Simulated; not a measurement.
# interstitial H in Ge: molecular dynamics, part 2 of 3

Purpose: to see whether the interstitial stays in its void or moves on. The start is relaxed first. Runs: 120 steps of 0.75 fs at constant energy, with velocities drawn for 3000 K; 220 steps of 0.5 fs under a Nosé-Hoover thermostat at 2100 K. The host cell (diamond) has 16 atoms; the extra atom is the last.

DFT PBE, plane waves, PAW, scalar-relativistic, no spin polarisation. Earlier steps stand in the parts before.

## (5) Frames and traces

The trajectory, every 5 steps (energies from step 0); msd is the mean square displacement from the start, the centre of mass held:

| time (fs) | T (K) | potential energy change (meV/atom) | total energy change (meV/atom) | msd H (Å²) | msd Ge (Å²) |
| --- | --- | --- | --- | --- | --- |
| 0.0 | 3000 | 0.0 | 0.00 | 0.000 | 0.000 |
| 3.8 | 2916 | 10.2 | 0.01 | 0.058 | 0.001 |
| 7.5 | 2696 | 37.1 | 0.04 | 0.189 | 0.005 |
| 11.2 | 2399 | 73.1 | 0.05 | 0.306 | 0.012 |
| 15.0 | 2076 | 112.5 | 0.06 | 0.349 | 0.020 |
| 18.8 | 1764 | 150.5 | 0.07 | 0.306 | 0.029 |
| 22.5 | 1495 | 183.2 | 0.08 | 0.203 | 0.039 |
| 26.2 | 1287 | 208.5 | 0.08 | 0.092 | 0.050 |
| 30.0 | 1144 | 225.8 | 0.08 | 0.025 | 0.060 |
| 33.8 | 1069 | 235.0 | 0.08 | 0.029 | 0.069 |
| 37.5 | 1058 | 236.3 | 0.08 | 0.092 | 0.078 |
| 41.2 | 1099 | 231.3 | 0.07 | 0.181 | 0.086 |
| 45.0 | 1175 | 222.0 | 0.07 | 0.264 | 0.093 |
| 48.8 | 1266 | 211.0 | 0.06 | 0.314 | 0.101 |
| 52.5 | 1359 | 199.7 | 0.06 | 0.314 | 0.108 |
| 56.2 | 1447 | 189.0 | 0.06 | 0.256 | 0.116 |
| 60.0 | 1532 | 178.6 | 0.06 | 0.154 | 0.124 |
| 63.8 | 1607 | 169.5 | 0.06 | 0.050 | 0.133 |
| 67.5 | 1662 | 162.8 | 0.06 | 0.003 | 0.142 |
| 71.2 | 1698 | 158.4 | 0.05 | 0.070 | 0.151 |
| 75.0 | 1700 | 158.2 | 0.04 | 0.298 | 0.161 |
| 78.8 | 1636 | 166.0 | 0.04 | 0.684 | 0.172 |
| 82.5 | 1524 | 179.6 | 0.07 | 1.121 | 0.183 |
| 86.2 | 1446 | 189.1 | 0.06 | 1.473 | 0.195 |
| 90.0 | 1380 | 197.1 | 0.05 | 1.751 | 0.208 |

time (fs), T (K) and a bar:
```
      0.0       3000 ##############################
      3.8       2916 #############################
      7.5       2696 #########################
     12.0       2336 ####################
     15.8       2011 ###############
     19.5       1706 ##########
     23.2       1448 ######
     27.8       1222 ###
     31.5       1106 #
     35.2       1057 
     39.0       1069 
     42.8       1127 #
     47.2       1229 ###
     51.0       1322 ####
     54.8       1412 #####
     58.5       1499 #######
     62.2       1579 ########
     66.8       1653 #########
     70.5       1693 ##########
     74.2       1704 ##########
     78.0       1655 #########
     82.5       1524 #######
     86.2       1446 ######
     90.0       1380 #####
```

Bonds that form or break, judged by distance (formed within 1.15 times the sum of covalent radii and held on average over 12 fs, broken when stretched by half; pairs already stretched at the start don't count as bonds):

| time (fs) | bond | event |
| --- | --- | --- |
| 81.8 | Ge2–H17 | forms |

Pair distribution over the second half of the run:

| r (Å) | g Ge–Ge | g Ge–H |
| --- | --- | --- |
| 0.68 | 0.00 | 0.00 |
| 0.84 | 0.00 | 0.00 |
| 1.00 | 0.00 | 0.00 |
| 1.16 | 0.00 | 0.00 |
| 1.32 | 0.00 | 0.00 |
| 1.48 | 0.00 | 0.00 |
| 1.64 | 0.00 | 1.35 |
| 1.80 | 0.00 | 3.14 |
| 1.96 | 0.00 | 0.40 |
| 2.12 | 0.00 | 0.12 |
| 2.28 | 1.16 | 1.52 |
| 2.44 | 4.27 | 0.99 |
| 2.60 | 1.63 | 0.76 |
| 2.76 | 0.46 | 1.62 |
| 2.92 | 0.08 | 2.51 |
| 3.08 | 0.16 | 1.54 |

First peaks of g(r) (not always the tallest), and, where a minimum follows, the mean number of second-named atoms round a first-named one up to the next minimum:

| pair | peak (Å) | height | minimum (Å) | neighbours |
| --- | --- | --- | --- | --- |
| Ge–Ge | 2.44 | 4.3 | - | - |
| Ge–H | 1.80 | 3.1 | 2.12 | 0.1 |

## (6) Positions and forces

Extended XYZ, with forces in eV/Å:

```xyz
17
Lattice="0.000 5.660 5.660 5.660 0.000 5.660 5.660 5.660 0.000" Properties=species:S:1:pos:R:3:forces:R:3 pbc="T T T" time_fs=15.0 T=2076 dE=1.9122
Ge    0.111    0.129    0.037   -0.024    0.060    0.631
Ge    1.545    1.571    1.642    0.777   -0.662   -1.890
Ge    2.666    3.178   -0.138    0.824   -1.909    0.614
Ge    4.250    4.271    1.349   -0.344    1.917   -0.776
Ge    2.850   -0.142    2.949   -1.682    0.883    0.127
Ge    4.084    1.268    4.339    1.125    1.654    1.161
Ge    5.258    2.530    2.425    0.189   -1.888    1.094
Ge    6.856    4.061    3.921   -0.767    0.118    0.013
Ge    0.083    2.868    2.922   -0.563    0.765    0.220
Ge    1.478    4.345    4.254   -0.222   -1.059    1.733
Ge    2.868    5.649    2.932    0.962    0.510   -0.985
Ge    4.418    7.028    4.254   -1.890    1.508    0.132
Ge    2.901    2.869    5.962   -0.116    0.256   -1.964
Ge    4.268    4.379    7.227    1.808   -0.694   -1.244
Ge    5.759    5.649    5.534    0.257   -1.347    0.850
Ge    7.171    6.957    7.014   -0.684    0.026    0.757
H     3.901    7.338    7.504    0.350   -0.137   -0.475
17
Lattice="0.000 5.660 5.660 5.660 0.000 5.660 5.660 5.660 0.000" Properties=species:S:1:pos:R:3:forces:R:3 pbc="T T T" time_fs=30.0 T=1144 dE=3.8394
Ge    0.146    0.181    0.015   -0.078    0.179    0.787
Ge    1.603    1.637    1.742    1.061   -1.017   -2.571
Ge    2.593    3.360   -0.199    0.961   -2.014    1.025
Ge    4.280    4.238    1.294   -0.518    2.282   -1.005
Ge    2.894   -0.192    2.959   -2.384    1.362    0.217
Ge    3.995    1.207    4.360    1.622    2.505    1.532
Ge    5.281    2.594    2.469   -0.058   -3.030    0.737
Ge    6.822    4.083    3.795   -1.003    0.089    0.245
Ge    0.098    2.871    2.959   -0.830    1.168    0.165
Ge    1.476    4.353    4.253   -0.349   -1.410    2.513
Ge    2.853    5.571    2.923    1.332    0.845   -1.586
Ge    4.469    6.951    4.161   -2.372    1.649   -0.096
Ge    2.889    2.836    6.132   -0.227    0.155   -2.635
Ge    4.274    4.392    7.271    2.743   -1.134   -1.986
Ge    5.752    5.662    5.491    0.377   -1.955    1.209
Ge    7.137    6.869    7.004   -0.458    0.338    1.272
H     4.217    7.262    7.097    0.181   -0.011    0.178
17
Lattice="0.000 5.660 5.660 5.660 0.000 5.660 5.660 5.660 0.000" Properties=species:S:1:pos:R:3:forces:R:3 pbc="T T T" time_fs=45.0 T=1175 dE=3.7747
Ge    0.179    0.237    0.017    0.042    0.185    0.881
Ge    1.690    1.675    1.768    0.339   -0.383   -2.320
Ge    2.546    3.481   -0.231    0.535   -1.946    0.915
Ge    4.298    4.270    1.211    0.131    1.234   -0.381
Ge    2.872   -0.204    2.973   -0.939    1.128   -0.429
Ge    3.953    1.216    4.425    1.398    2.042    0.990
Ge    5.303    2.573    2.533   -0.883   -2.480   -0.101
Ge    6.760    4.108    3.677   -0.538    0.143    0.681
Ge    0.090    2.905    3.000   -0.286    0.548   -0.178
Ge    1.466    4.322    4.323    0.440   -0.816    1.960
Ge    2.874    5.516    2.871    0.612    0.178   -0.809
Ge    4.453    6.920    4.066   -1.595    1.011    0.445
Ge    2.870    2.808    6.225   -0.331    0.208   -2.432
Ge    4.357    4.374    7.259    1.555   -0.527   -1.293
Ge    5.753    5.619    5.482   -0.291   -1.273    0.652
Ge    7.090    6.792    7.031    0.109    0.632    1.223
H     4.736    7.115    6.855   -0.299    0.115    0.197
17
Lattice="0.000 5.660 5.660 5.660 0.000 5.660 5.660 5.660 0.000" Properties=species:S:1:pos:R:3:forces:R:3 pbc="T T T" time_fs=60.0 T=1532 dE=3.0364
Ge    0.213    0.299    0.044    0.291    0.242    0.705
Ge    1.787    1.702    1.726   -0.502    0.237   -1.720
Ge    2.515    3.544   -0.236    0.036   -1.764    0.447
Ge    4.319    4.339    1.117    0.615    0.255    0.343
Ge    2.824   -0.181    2.975    0.908    0.981   -0.707
Ge    3.952    1.286    4.519    0.881    0.979    0.121
Ge    5.298    2.479    2.596   -1.484   -1.619   -0.612
Ge    6.682    4.137    3.579   -0.063    0.171    0.896
Ge    0.074    2.956    3.037    0.565   -0.390   -0.230
Ge    1.468    4.266    4.451    0.972   -0.109    0.981
Ge    2.914    5.467    2.795   -0.182   -0.562    0.163
Ge    4.389    6.920    3.986   -0.607    0.564    1.141
Ge    2.842    2.786    6.247   -0.224    0.460   -1.775
Ge    4.484    4.340    7.209   -0.648   -0.075   -0.258
Ge    5.748    5.540    5.491   -0.365   -0.180   -0.294
Ge    7.046    6.733    7.094    0.251    0.827    0.771
H     4.670    7.158    7.004   -0.446   -0.017    0.028
17
Lattice="0.000 5.660 5.660 5.660 0.000 5.660 5.660 5.660 0.000" Properties=species:S:1:pos:R:3:forces:R:3 pbc="T T T" time_fs=75.0 T=1700 dE=2.6898
Ge    0.257    0.369    0.092    0.515    0.278    0.242
Ge    1.872    1.734    1.632   -0.662    0.372   -0.931
Ge    2.487    3.556   -0.228   -0.046   -1.248   -0.176
Ge    4.357    4.416    1.032    0.487   -0.519    0.415
Ge    2.799   -0.129    2.958    1.358    0.529   -0.221
Ge    3.978    1.383    4.617    0.568   -0.405   -0.547
Ge    5.250    2.337    2.641   -1.411   -0.254   -0.571
Ge    6.602    4.170    3.506    0.105   -0.187    0.598
Ge    0.074    2.996    3.068    1.032   -0.875    0.092
Ge    1.497    4.207    4.607    0.601    0.475   -0.217
Ge    2.949    5.401    2.723   -0.543   -0.708    0.909
Ge    4.306    6.938    3.938   -0.015    0.461    1.372
Ge    2.808    2.778    6.217   -0.087    0.540   -0.379
Ge    4.592    4.302    7.151   -2.262   -0.281    0.686
Ge    5.733    5.454    5.491    0.287    0.962   -1.076
Ge    7.007    6.698    7.177   -0.046    0.594   -0.238
H     3.850    7.297    7.384    0.119    0.266    0.042
17
Lattice="0.000 5.660 5.660 5.660 0.000 5.660 5.660 5.660 0.000" Properties=species:S:1:pos:R:3:forces:R:3 pbc="T T T" time_fs=90.0 T=1380 dE=3.3510
Ge    0.315    0.446    0.147    0.491    0.116   -0.170
Ge    1.930    1.779    1.511   -1.104    0.383    0.225
Ge    2.458    3.530   -0.225    0.281   -0.624   -0.540
Ge    4.408    4.479    0.958    0.088   -0.730    0.031
Ge    2.811   -0.064    2.934    0.930    0.025   -0.094
Ge    4.021    1.469    4.700    0.532   -1.605   -0.735
Ge    5.163    2.188    2.669   -0.145    1.202    0.234
Ge    6.524    4.198    3.451    0.113   -0.349   -0.058
Ge    0.104    3.010    3.100    1.059   -1.011    0.077
Ge    1.543    4.163    4.756   -0.462    1.331   -1.683
Ge    2.970    5.317    2.678   -0.506   -0.385    1.375
Ge    4.222    6.970    3.931    0.185    0.281    1.284
Ge    2.771    2.784    6.178    0.148    0.055    1.476
Ge    4.638    4.256    7.113   -2.419   -0.334    1.150
Ge    5.726    5.397    5.462    0.385    1.658   -0.997
Ge    6.968    6.680    7.255    0.199   -0.019   -1.170
H     3.578    7.962    7.851    0.224    0.005   -0.407
```

On run 1: The temperature starts at 3000 K and averages 1510 K in the second half, where it ranges from 1175 to 1706 K. The total energy strays from its start by at most 0.08 meV/atom, under 0.1 % of the mean kinetic energy, so a step of 0.75 fs is short enough over this time. The bonding pattern changes, first at 81.8 fs: Ge2–H17 forms. The interstitial H17 strays up to 1.32 Å from where this run began and ends 1.32 Å from it (the host's drift taken out).

## (7) Run 2

220 steps of 0.5 fs under a Nosé-Hoover thermostat at 2100 K, starting from the last frame of an earlier run, with new velocities.

Input file input.yaml:

```yaml
accuracy: low
crystal:
  lattice:
    - [0.0, 5.66, 5.66]
    - [5.66, 0.0, 5.66]
    - [5.66, 5.66, 0.0]
  atoms:
    - { symbol: Ge, position: [0.0245232, 0.00139486, 0.0542306] }
    - { symbol: Ge, position: [0.12013992, 0.14679287, 0.19410045] }
    - { symbol: Ge, position: [0.07484218, -0.11454345, 0.54886246] }
    - { symbol: Ge, position: [0.09085351, 0.07846077, 0.70040268] }
    - { symbol: Ge, position: [0.00518931, 0.51315699, -0.01649847] }
    - { symbol: Ge, position: [0.18971575, 0.64062335, 0.06984384] }
    - { symbol: Ge, position: [-0.02692156, 0.49854761, 0.41359033] }
    - { symbol: Ge, position: [0.09933323, 0.51037218, 0.64235481] }
    - { symbol: Ge, position: [0.5305751, 0.01719317, 0.00120946] }
    - { symbol: Ge, position: [0.65164435, 0.18869087, 0.0838705] }
    - { symbol: Ge, position: [0.44389148, 0.02922544, 0.4954154] }
    - { symbol: Ge, position: [0.58999607, 0.10445148, 0.64144263] }
    - { symbol: Ge, position: [0.54694959, 0.54452266, -0.05501612] }
    - { symbol: Ge, position: [0.59462145, 0.66201089, 0.15735362] }
    - { symbol: Ge, position: [0.4534432, 0.51151979, 0.5001147] }
    - { symbol: Ge, position: [0.61534826, 0.66636184, 0.56480206] }
    - { symbol: H, position: [1.08080495, 0.30637172, 0.32584385] }
basis:
  ecutwfc: 420.0
kpoints:
  mp_grid: { grid: [2, 2, 2] }
hamiltonian:
  xc: pbe
  pseudopotentials: { kind: paw, paw: { folder: soft_1 } }
scf:
  occupations: { method: fermi_dirac, width: 0.05 }
  lower_state_search: "off"
md:
  timestep: 0.5
  n_steps: 220
  ensemble: nvt_nose_hoover
  temperature: 2100.0
  initial_velocities: maxwell_boltzmann
  seed: 550726
  nose_hoover: { tau: 50.0, chain_length: 3 }
```

The run is started by

```console
dft run input.yaml --threads 2 --pin off --max-ram 5120MiB --backend cpu --events-out ev --progress --plain --runs-dir out
```

Output, shortened:

```text
Warning: md: disabling space-group detection — thermal motion breaks the input geometry's symmetry, so no spatial operation reduces the k-mesh or symmetrises the density; time reversal is kept, so that k and −k are solved as one point where they differ and the mesh holds both, and exact [...]
Warning: RAYON_NUM_THREADS=2 ignored (pool sized by the plan → 2); use --threads N
[...]
Pseudopotentials: kind: paw
Pseudopotential: Ge, paw, valence charge 14, recommended cutoff 420 eV (normal), <dir>
Pseudopotential: H, paw, valence charge 1, recommended cutoff 420 eV (normal), <dir>
Functional definition: PBE
[...]
md step    20: t =    10.00 fs  T =  1953.7 K  F+E_penalty+E_count = -68728.52443527 eV  E_kin = 4.040608 eV  conserved = -68724.48647358 eV  (7 SCF iters)
[...]
md step    30: t =    15.00 fs  T =  1849.4 K  F+E_penalty+E_count = -68728.30070082 eV  E_kin = 3.824783 eV  conserved = -68724.48644169 eV  (7 SCF iters)
[...]
md step    39: t =    19.50 fs  T =  1768.3 K  F+E_penalty+E_count = -68728.11840603 eV  E_kin = 3.657056 eV  conserved = -68724.48641075 eV  (2 SCF iters)
md step    40: t =    20.00 fs  T =  1760.9 K  F+E_penalty+E_count = -68728.10110967 eV  E_kin = 3.641913 eV  conserved = -68724.48640972 eV  (6 SCF iters)
```

## (8) The log goes on: dynamics from the last frame of the run before

The log, continued, shortened:

```text
md step    41: t =    20.50 fs  T =  1754.0 K  F+E_penalty+E_count = -68728.08454472 eV  E_kin = 3.627619 eV  conserved = -68724.48640999 eV  (3 SCF iters)
[...]
md step    62: t =    31.00 fs  T =  1576.8 K  F+E_penalty+E_count = -68727.63949328 eV  E_kin = 3.261137 eV  conserved = -68724.48631483 eV  (3 SCF iters)
[...]
  atom   4  Ge    -0.67001669    -0.83409690     0.43256972
  atom   5  Ge     1.59735317     1.66714046    -0.76672342
  atom   6  Ge    -0.10328317    -0.42017874    -0.49835627
  atom   7  Ge     0.27403636     0.19184778    -0.87656998
  atom   8  Ge    -1.20315352    -1.48953092     0.32838791
[...]
--- MD trajectory: 220 steps, t = 0.0 → 110.0 fs ---
  final state: T = 2959.0 K   F+E_penalty+E_count = -68727.85107421 eV   E_kin = 6.119624 eV
  conserved energy: peak-to-peak 9.788e-4 eV (5.757e-5 eV/atom) over 110.0 fs
```

Run time: 28 min. Hardware: 2 threads of Arm Neoverse V2, shared host; peak memory 1.2 GiB.

## (9) The trajectory

One step in 16; energies are changes from step 0; msd is the mean square displacement from the start, the centre of mass held:

| time (fs) | T (K) | potential energy change (meV/atom) | conserved energy change (meV/atom) | msd H (Å²) | msd Ge (Å²) |
| --- | --- | --- | --- | --- | --- |
| 0.0 | 2100 | 0.0 | 0.00 | 0.000 | 0.000 |
| 8.0 | 1994 | 13.0 | 0.01 | 0.356 | 0.004 |
| 16.0 | 1829 | 33.7 | 0.01 | 0.769 | 0.016 |
| 24.0 | 1715 | 49.7 | 0.01 | 0.781 | 0.035 |
| 32.0 | 1559 | 72.8 | 0.02 | 0.717 | 0.058 |
| 40.0 | 1519 | 84.4 | 0.01 | 0.945 | 0.083 |
| 48.0 | 1613 | 83.7 | 0.01 | 0.995 | 0.109 |
| 56.0 | 1897 | 65.4 | 0.01 | 0.681 | 0.136 |
| 64.0 | 2183 | 52.7 | 0.00 | 0.378 | 0.165 |
| 72.0 | 2329 | 59.9 | 0.01 | 0.280 | 0.195 |
| 80.0 | 2329 | 83.6 | 0.00 | 0.363 | 0.228 |
| 88.0 | 2226 | 115.2 | 0.03 | 0.572 | 0.260 |
| 96.0 | 2511 | 96.3 | 0.00 | 0.762 | 0.288 |
| 104.0 | 2938 | 56.3 | -0.01 | 1.656 | 0.316 |
| 110.0 | 2959 | 57.6 | 0.01 | 2.503 | 0.340 |

time (fs), T (K) and a bar:
```
      0.0       2100 ############
      5.0       2048 ###########
      9.5       1964 #########
     14.5       1860 #######
     19.0       1776 #####
     24.0       1715 ####
     28.5       1641 ##
     33.5       1545 
     38.5       1524 
     43.0       1529 
     48.0       1613 ##
     52.5       1756 #####
     57.5       1960 #########
     62.0       2128 #############
     67.0       2245 ###############
     71.5       2321 #################
     76.5       2373 ##################
     81.5       2291 ################
     86.0       2216 ##############
     91.0       2297 ################
     95.5       2493 ####################
    100.5       2748 ##########################
    105.0       2961 ##############################
    110.0       2959 ##############################
```

Bonds that form or break, judged by distance (formed within 1.15 times the sum of covalent radii and held on average over 12 fs, broken when stretched by half; pairs already stretched at the start don't count as bonds):

| time (fs) | bond | event |
| --- | --- | --- |
| 80.5 | Ge2–H17 | forms |
| 96.5 | Ge2–H17 | breaks |

Pair distribution over the second half of the run:

| r (Å) | g Ge–Ge | g Ge–H |
| --- | --- | --- |
| 0.68 | 0.00 | 0.00 |
| 0.84 | 0.00 | 0.00 |
| 1.00 | 0.00 | 0.00 |
| 1.16 | 0.00 | 0.00 |
| 1.32 | 0.00 | 0.00 |
| 1.48 | 0.00 | 0.54 |
| 1.64 | 0.00 | 2.02 |
| 1.80 | 0.00 | 1.74 |
| 1.96 | 0.05 | 1.51 |
| 2.12 | 0.26 | 1.30 |
| 2.28 | 1.37 | 0.81 |
| 2.44 | 2.16 | 1.37 |
| 2.60 | 2.15 | 1.52 |
| 2.76 | 1.04 | 1.44 |
| 2.92 | 0.48 | 1.34 |
| 3.08 | 0.41 | 1.01 |

First peaks of g(r) (not always the tallest), and, where a minimum follows, the mean number of second-named atoms round a first-named one up to the next minimum:

| pair | peak (Å) | height | minimum (Å) | neighbours |
| --- | --- | --- | --- | --- |
| Ge–Ge | 2.52 | 2.4 | - | - |
| Ge–H | 1.72 | 2.1 | 2.20 | 0.1 |

[end of part 2 of 3]
